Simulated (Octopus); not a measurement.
# NbSClF2 (SMILES [F][Nb]([F])(=[S])[Cl]): a chain of runs, part 4 of 4

Octopus 16.4.

## 5. Energy and gradient at PBE (scalar, in the pseudopotentials, pseudodojo_pbesol potentials, box margin 5 angstrom, extra states 0, grid spacing 0.15 angstrom, mix field default) (run 6)

On the command line:

```bash
$ OMP_NUM_THREADS=1 octopus > gs.log
```

The program printed:

```text
Version                : 16.4
************************** Calculation Mode **************************
Input: [CalculationMode = gs]
Input: [SpinComponents = unpolarized]
******************************* Space ********************************
Octopus will run in 3 dimension(s).
Octopus will treat the system as periodic in 0 dimension(s).
Input: [AllElectronType = no]
Input: [PseudopotentialSet = pseudodojo_pbesol]
Reading Coordinates from Coordinates block
****************************** Species *******************************
  Species 'F'
    type             : pseudopotential
    file format      : UPF2
    valence charge   : 7.0
    atomic number    :   9
    form on file     : kleinman-bylander
    lmax             : 2
    llocal           : -1
    projectors per l : 2
    total projectors : 6
    application form : kleinman-bylander
    orbitals         :  4
    bound orbitals   :  4
  Species 'Nb'
    type             : pseudopotential
    file format      : UPF2
    valence charge   : 13.0
    atomic number    :  41
    form on file     : kleinman-bylander
    lmax             : 2
    llocal           : -1
    projectors per l : 2
    total projectors : 6
    application form : kleinman-bylander
    orbitals         : 10
    bound orbitals   : 10
  Species 'S'
    type             : pseudopotential
    file format      : UPF2
    valence charge   : 6.0
    atomic number    :  16
    form on file     : kleinman-bylander
    lmax             : 2
    llocal           : -1
    projectors per l : 2
    total projectors : 6
    application form : kleinman-bylander
    orbitals         :  4
    bound orbitals   :  4
  Species 'Cl'
    type             : pseudopotential
    file format      : UPF2
    valence charge   : 7.0
    atomic number    :  17
    form on file     : kleinman-bylander
    lmax             : 2
    llocal           : -1
    projectors per l : 2
    total projectors : 6
    application form : kleinman-bylander
    orbitals         :  4
    bound orbitals   :  4
***************************** Symmetries *****************************
Symmetry elements : (sigma)
Symmetry group    : Cs
Input: [CurvMethod = curv_affine]
Input: [DerivativesStencil = stencil_star]
Input: [SmearingFunction = semiconducting]
Input: [SymmetrizeDensity = no]
******************************* States *******************************
Total electronic charge  =       40.000
Number of states         =       20
States block-size        =        4
************************** Parallelization ***************************
Info: Octopus will run in *serial*
******************************** Grid ********************************
Simulation Box:
  Type = minimum
  Radius  [A] =   5.000
Main mesh:
  Spacing [A] = ( 0.150, 0.150, 0.150)    volume/point [A^3] =      0.00337
  # inner mesh =     318548
  # total mesh =     405055
  Grid Cutoff [eV] =  1671.245006    Grid Cutoff [Ry] =   122.834253
Input: [StatesPack = yes]
** Warning:
**   The XCFunctional that you selected does not match the one used
**   to generate the pseudopotentials.
Input: [StatesOrthogonalization = cholesky_serial]
**************************** Theory Level ****************************
Input: [TheoryLevel = kohn_sham]
Exchange-correlation:
  Exchange
    Perdew, Burke & Ernzerhof (GGA)
  Correlation
    Perdew, Burke & Ernzerhof (GGA)
****************************** Hartree *******************************
Input: [DressedOrbitals = no]
The chosen Poisson solver is 'interpolating scaling functions'
Input: [FilterPotentials = filter_BSB]
Info: Pseudopotential for F
  Radii for localized parts:
    local part     =  1.2 A
    non-local part =  2.2 A
    orbitals       =  3.5 A
Info: Pseudopotential for Nb
  Radii for localized parts:
    local part     =  1.3 A
    non-local part =  2.1 A
    orbitals       =  6.4 A
Info: Pseudopotential for S
  Radii for localized parts:
    local part     =  1.1 A
    non-local part =  2.1 A
    orbitals       =  4.6 A
Info: Pseudopotential for Cl
  Radii for localized parts:
    local part     =  1.1 A
    non-local part =  2.1 A
    orbitals       =  4.2 A
Input: [RelativisticCorrection = non_relativistic]
Input: [DFTULevel = dft_u_none]
Input: [MagneticConstrain = 0]
****************** Approximate memory requirements *******************
Mesh
  global  :       3.1 MiB
  local   :      12.4 MiB
  total   :      15.5 MiB
States
  real    :      61.8 MiB (par_kpoints + par_states + par_domains)
  complex :     123.6 MiB (par_kpoints + par_states + par_domains)
Info: Generating external potential
      done.
Input: [InteractionTiming = timing_exact]
Info: Octopus initialization completed.
Info: Starting calculation mode.
Info: Allocating ground state wave-functions
      Block       1 contains       4 states:       1 -       4
      Block       2 contains       4 states:       5 -       8
      Block       3 contains       4 states:       9 -      12
      Block       4 contains       4 states:      13 -      16
      Block       5 contains       4 states:      17 -      20
Info: Ground-state allocation done.
Info: Could not find 'restart/gs' directory for restart.
Info: No restart information will be read.
** Warning:
**   Unable to read wavefunctions.
**   Starting from scratch!
**************************** Eigensolver *****************************
Input: [Eigensolver = cg]
Input: [Preconditioner = pre_filter]
Input: [PreconditionerFilterFactor = 0.5000]
Input: [SubspaceDiagonalization = standard]
Input: [MixField = potential] (what to mix during SCF cycles)
Input: [MixingScheme = broyden]
Info: Mixing uses    4 steps and restarts after   20 steps.
Input: [LCAOStart = lcao_states]
Input: [LCAOScaleFactor = 1.000]
Input: [LCAOMaximumOrbitalRadius = 10.58 A]
Info: Double-precision storage for     6 extra orbitals will be allocated.
Info: Unnormalized total charge =     39.998467
Info: Renormalized total charge =     40.000000
Info: Setting up Hamiltonian.
Info: Performing initial LCAO calculation with     26 orbitals.
Info: Getting Hamiltonian matrix elements.
Eigenvalues [eV]
 #st  Spin   Eigenvalue      Occupation
   1   --   -59.261363       2.000000
   2   --   -36.585498       2.000000
   3   --   -36.197590       2.000000
   4   --   -35.685660       2.000000
   5   --   -31.502238       2.000000
   6   --   -30.976883       2.000000
   7   --   -21.677722       2.000000
   8   --   -18.592418       2.000000
   9   --   -13.835264       2.000000
  10   --   -13.778946       2.000000
  11   --   -13.382654       2.000000
  12   --   -13.350798       2.000000
  13   --   -13.252383       2.000000
  14   --   -13.013497       2.000000
  15   --   -10.257977       2.000000
  16   --    -9.700148       2.000000
  17   --    -9.527591       2.000000
  18   --    -8.867806       2.000000
  19   --    -8.400741       2.000000
  20   --    -8.312478       2.000000
Info: Ground-state restart information will be written to 'restart/gs'.
Info: SCF using real wavefunctions.
Info: Starting SCF iteration.
*********************** SCF CYCLE ITER #    1 ************************
 etot  = -3.74837509E+03 abs_ev   =  3.62E+00 rel_ev   =  4.43E-03
 ediff =        1.38E+02 abs_dens =  5.30E+00 rel_dens =  1.32E-01
Converged eigenvectors: 0
#  State  Eigenvalue [eV]  Occupation    Error
      1      -59.271035    2.000000   ( 9.4E-03)
      2      -36.621498    2.000000   ( 1.6E-02)
      3      -36.239069    2.000000   ( 1.9E-02)
      4      -35.720852    2.000000   ( 1.8E-02)
      5      -31.538610    2.000000   ( 1.7E-02)
      6      -31.000108    2.000000   ( 1.1E-02)
      7      -21.713138    2.000000   ( 1.2E-02)
      8      -18.661576    2.000000   ( 2.1E-02)
  [output of 3 eigenvalues skipped: maximum error = 4.1E-02]
     12      -13.436907    2.000000   ( 2.2E-02)
     13      -13.335035    2.000000   ( 2.2E-02)
     14      -13.087480    2.000000   ( 2.5E-02)
     15      -10.413371    2.000000   ( 3.6E-02)
     16       -9.821345    2.000000   ( 2.3E-02)
     17       -9.607239    2.000000   ( 2.2E-02)
     18       -9.083989    2.000000   ( 4.7E-02)
     19       -8.579452    2.000000   ( 3.0E-02)
     20       -8.462876    2.000000   ( 2.8E-02)
                                                                     ^
*********************** SCF CYCLE ITER #    2 ************************
 etot  = -3.90871237E+03 abs_ev   =  1.41E+01 rel_ev   =  1.70E-02
 ediff =        5.89E+00 abs_dens =  4.12E+00 rel_dens =  1.03E-01
Converged eigenvectors: 0
#  State  Eigenvalue [eV]  Occupation    Error
      1      -64.014772    2.000000   ( 1.6E-02)
      2      -40.388300    2.000000   ( 8.2E-02)
      3      -40.222456    2.000000   ( 6.7E-02)
      4      -40.046403    2.000000   ( 3.4E-02)
      5      -30.501391    2.000000   ( 3.1E-02)
      6      -30.223674    2.000000   ( 3.5E-02)
      7      -21.754465    2.000000   ( 1.9E-02)
      8      -17.451377    2.000000   ( 2.9E-02)
  [output of 3 eigenvalues skipped: maximum error = 4.5E-02]
     12      -12.457801    2.000000   ( 4.2E-02)
     13      -12.275233    2.000000   ( 3.6E-02)
     14      -11.768594    2.000000   ( 2.8E-02)
     15      -10.903741    2.000000   ( 2.8E-02)
     16      -10.005399    2.000000   ( 2.9E-02)
     17       -9.685378    2.000000   ( 1.8E-02)
     18       -8.657091    2.000000   ( 3.8E-02)
     19       -7.925618    2.000000   ( 3.8E-02)
     20       -7.857779    2.000000   ( 3.8E-02)
                                                                     ^
[eigenvalue tables of the cycles between left out]
*********************** SCF CYCLE ITER #    3 ************************
 etot  = -3.85956099E+03 abs_ev   =  2.23E+01 rel_ev   =  2.76E-02
 ediff =        1.81E+00 abs_dens =  4.97E-01 rel_dens =  1.24E-02
*********************** SCF CYCLE ITER #    4 ************************
 etot  = -3.76871348E+03 abs_ev   =  2.56E+01 rel_ev   =  3.27E-02
 ediff =        3.34E+00 abs_dens =  1.08E+00 rel_dens =  2.70E-02
*********************** SCF CYCLE ITER #    5 ************************
 etot  = -3.76861039E+03 abs_ev   =  9.45E-01 rel_ev   =  1.21E-03
 ediff =        3.79E-03 abs_dens =  2.82E-01 rel_dens =  7.06E-03
*********************** SCF CYCLE ITER #    6 ************************
 etot  = -3.79970989E+03 abs_ev   =  7.24E+00 rel_ev   =  9.16E-03
 ediff =        1.14E+00 abs_dens =  3.98E-01 rel_dens =  9.94E-03
*********************** SCF CYCLE ITER #    7 ************************
 etot  = -3.78629138E+03 abs_ev   =  3.69E+00 rel_ev   =  4.69E-03
 ediff =        4.93E-01 abs_dens =  2.35E-01 rel_dens =  5.89E-03
*********************** SCF CYCLE ITER #    8 ************************
 etot  = -3.78924574E+03 abs_ev   =  9.59E-01 rel_ev   =  1.22E-03
 ediff =        1.09E-01 abs_dens =  3.20E-02 rel_dens =  8.01E-04
*********************** SCF CYCLE ITER #    9 ************************
 etot  = -3.79284536E+03 abs_ev   =  6.11E-01 rel_ev   =  7.75E-04
 ediff =        1.32E-01 abs_dens =  6.01E-02 rel_dens =  1.50E-03
*********************** SCF CYCLE ITER #   10 ************************
 etot  = -3.79129187E+03 abs_ev   =  4.97E-01 rel_ev   =  6.31E-04
 ediff =        5.71E-02 abs_dens =  2.12E-02 rel_dens =  5.30E-04
*********************** SCF CYCLE ITER #   11 ************************
 etot  = -3.78979303E+03 abs_ev   =  2.74E-01 rel_ev   =  3.47E-04
 ediff =        5.51E-02 abs_dens =  2.13E-02 rel_dens =  5.33E-04
*********************** SCF CYCLE ITER #   12 ************************
 etot  = -3.79027069E+03 abs_ev   =  1.61E-01 rel_ev   =  2.04E-04
 ediff =        1.76E-02 abs_dens =  5.68E-03 rel_dens =  1.42E-04
*********************** SCF CYCLE ITER #   13 ************************
 etot  = -3.79074875E+03 abs_ev   =  1.01E-01 rel_ev   =  1.28E-04
 ediff =        1.76E-02 abs_dens =  5.94E-03 rel_dens =  1.49E-04
*********************** SCF CYCLE ITER #   14 ************************
 etot  = -3.79064935E+03 abs_ev   =  3.72E-02 rel_ev   =  4.72E-05
 ediff =        3.65E-03 abs_dens =  1.07E-03 rel_dens =  2.66E-05
*********************** SCF CYCLE ITER #   15 ************************
 etot  = -3.79043726E+03 abs_ev   =  4.20E-02 rel_ev   =  5.33E-05
 ediff =        7.79E-03 abs_dens =  2.76E-03 rel_dens =  6.91E-05
*********************** SCF CYCLE ITER #   16 ************************
 etot  = -3.79044888E+03 abs_ev   =  1.13E-02 rel_ev   =  1.44E-05
 ediff =        4.27E-04 abs_dens =  3.56E-04 rel_dens =  8.90E-06
*********************** SCF CYCLE ITER #   17 ************************
 etot  = -3.79047363E+03 abs_ev   =  7.97E-03 rel_ev   =  1.01E-05
 ediff =        9.09E-04 abs_dens =  3.34E-04 rel_dens =  8.34E-06
*********************** SCF CYCLE ITER #   18 ************************
 etot  = -3.79046269E+03 abs_ev   =  2.31E-03 rel_ev   =  2.93E-06
 ediff =        4.02E-04 abs_dens =  1.53E-04 rel_dens =  3.82E-06
*********************** SCF CYCLE ITER #   19 ************************
 etot  = -3.79045664E+03 abs_ev   =  5.99E-04 rel_ev   =  7.61E-07
 ediff =        2.23E-04 abs_dens =  8.89E-05 rel_dens =  2.22E-06
*********************** SCF CYCLE ITER #   20 ************************
 etot  = -3.79047538E+03 abs_ev   =  4.46E-03 rel_ev   =  5.67E-06
 ediff =        6.89E-04 abs_dens =  2.30E-04 rel_dens =  5.74E-06
*********************** SCF CYCLE ITER #   21 ************************
 etot  = -3.79047339E+03 abs_ev   =  1.17E-03 rel_ev   =  1.49E-06
 ediff =        7.29E-05 abs_dens =  3.33E-05 rel_dens =  8.32E-07
*********************** SCF CYCLE ITER #   22 ************************
 etot  = -3.79046807E+03 abs_ev   =  1.17E-03 rel_ev   =  1.49E-06
 ediff =        1.96E-04 abs_dens =  6.83E-05 rel_dens =  1.71E-06
*********************** SCF CYCLE ITER #   23 ************************
 etot  = -3.79046693E+03 abs_ev   =  1.56E-05 rel_ev   =  1.98E-08
 ediff =        4.16E-05 abs_dens =  1.83E-05 rel_dens =  4.57E-07
*********************** SCF CYCLE ITER #   24 ************************
 etot  = -3.79047532E+03 abs_ev   =  1.99E-03 rel_ev   =  2.53E-06
 ediff =        3.08E-04 abs_dens =  1.08E-04 rel_dens =  2.69E-06
*********************** SCF CYCLE ITER #   25 ************************
 etot  = -3.79047787E+03 abs_ev   =  1.57E-04 rel_ev   =  1.99E-07
 ediff =        9.35E-05 abs_dens =  3.75E-05 rel_dens =  9.37E-07
*********************** SCF CYCLE ITER #   26 ************************
 etot  = -3.79048519E+03 abs_ev   =  1.32E-03 rel_ev   =  1.68E-06
 ediff =        2.69E-04 abs_dens =  9.66E-05 rel_dens =  2.41E-06
*********************** SCF CYCLE ITER #   27 ************************
 etot  = -3.79047516E+03 abs_ev   =  2.48E-03 rel_ev   =  3.15E-06
 ediff =        3.69E-04 abs_dens =  1.26E-04 rel_dens =  3.15E-06
*********************** SCF CYCLE ITER #   28 ************************
 etot  = -3.79047287E+03 abs_ev   =  3.97E-05 rel_ev   =  5.04E-08
 ediff =        8.41E-05 abs_dens =  3.62E-05 rel_dens =  9.06E-07
Converged eigenvectors: 0
#  State  Eigenvalue [eV]  Occupation    Error
      1      -61.995749    2.000000   ( 2.7E-07)
      2      -38.645860    2.000000   ( 2.5E-07)
      3      -38.338708    2.000000   ( 2.5E-07)
      4      -37.993830    2.000000   ( 4.9E-07)
      5      -29.417920    2.000000   ( 2.2E-07)
      6      -29.132438    2.000000   ( 2.0E-07)
      7      -20.942482    2.000000   ( 1.7E-07)
      8      -17.030617    2.000000   ( 3.0E-07)
  [output of 3 eigenvalues skipped: maximum error = 3.2E-07]
     12      -11.442494    2.000000   ( 1.6E-07)
     13      -11.235933    2.000000   ( 1.1E-07)
     14      -10.802312    2.000000   ( 1.3E-07)
     15      -10.084478    2.000000   ( 1.3E-07)
     16       -9.202893    2.000000   ( 1.4E-07)
     17       -8.985283    2.000000   ( 1.1E-07)
     18       -8.160966    2.000000   ( 3.2E-07)
     19       -7.370188    2.000000   ( 2.8E-07)
     20       -7.345115    2.000000   ( 3.1E-07)
                                                                     ^
*********************** SCF CYCLE ITER #   29 ************************
 etot  = -3.79047209E+03 abs_ev   =  1.96E-04 rel_ev   =  2.48E-07
 ediff =        2.87E-05 abs_dens =  8.24E-06 rel_dens =  2.06E-07
Converged eigenvectors: 0
#  State  Eigenvalue [eV]  Occupation    Error
      1      -61.995740    2.000000   ( 2.5E-07)
      2      -38.645852    2.000000   ( 2.0E-07)
      3      -38.338700    2.000000   ( 2.2E-07)
      4      -37.993821    2.000000   ( 4.4E-07)
      5      -29.417915    2.000000   ( 1.9E-07)
      6      -29.132432    2.000000   ( 1.7E-07)
      7      -20.942480    2.000000   ( 1.4E-07)
      8      -17.030615    2.000000   ( 2.0E-07)
  [output of 3 eigenvalues skipped: maximum error = 2.3E-07]
     12      -11.442489    2.000000   ( 9.9E-08)
     13      -11.235928    2.000000   ( 8.1E-08)
     14      -10.802307    2.000000   ( 1.0E-07)
     15      -10.084475    2.000000   ( 8.8E-08)
     16       -9.202890    2.000000   ( 6.9E-08)
     17       -8.985281    2.000000   ( 8.8E-08)
     18       -8.160963    2.000000   ( 8.4E-08)
     19       -7.370185    2.000000   ( 1.1E-07)
     20       -7.345113    2.000000   ( 1.2E-07)
                                                                     ^
Info: SCF converged in   29 iterations
** Warning:
**   Some of the states are not fully converged!
Info: Number of matrix-vector products:       7253
Octopus emitted 3 warnings.
```

Run time: 2.7 min. Hardware: 1 thread of Intel Xeon 6975P-C (Granite Rapids), shared host; peak memory 0.34 GiB.

## 6. The series

```tsv
run	level	potential filter	grid spacing	energy (Eh)	dipole moment (D)	HOMO energy (eV)	wall time
1	PBE (scalar, in the pseudopotentials, pseudodojo_pbesol potentials, box margin 5 angstrom, extra states 0, grid spacing 0.195 angstrom, mix field default)	filter_none	0.195	-139.365088	0.77	-7.28	33 s
2	PBE (scalar, in the pseudopotentials, pseudodojo_pbesol potentials, box margin 4.99998 angstrom, extra states 0, grid spacing 0.195002 angstrom, mix field default)	filter_TS	0.195002	-139.435846	0.85	-7.34	43 s
3	PBE (scalar, in the pseudopotentials, pseudodojo_pbesol potentials, box margin 5 angstrom, extra states 0, grid spacing 0.195 angstrom, mix field default)	filter_BSB	0.195	-139.289679	0.82	-7.36	43 s
4	PBE (scalar, in the pseudopotentials, pseudodojo_pbesol potentials, box margin 5 angstrom, extra states 0, grid spacing 0.15 angstrom, mix field default)	filter_none	0.15	-139.297725	0.86	-7.34	1.9 min
5	PBE (scalar, in the pseudopotentials, pseudodojo_pbesol potentials, box margin 4.99998 angstrom, extra states 0, grid spacing 0.150022 angstrom, mix field default)	filter_TS	0.150022	-139.300234	0.85	-7.34	2.1 min
6	PBE (scalar, in the pseudopotentials, pseudodojo_pbesol potentials, box margin 5 angstrom, extra states 0, grid spacing 0.15 angstrom, mix field default)	filter_BSB	0.15	-139.297184	0.84	-7.35	2.7 min
```

## 7. What came out

The summary covers parts 1 to 4.

| quantity | value |
| --- | --- |
| run 6, PBE: total energy | -139.29718 Eh |
| run 6, PBE: dipole moment | 0.84 D |
| run 6, PBE: HOMO energy | -7.35 eV |

**Reading.** Over the runs the total energy spans 3.977 eV. All runs together took 8.8 min, the longest 2.7 min.
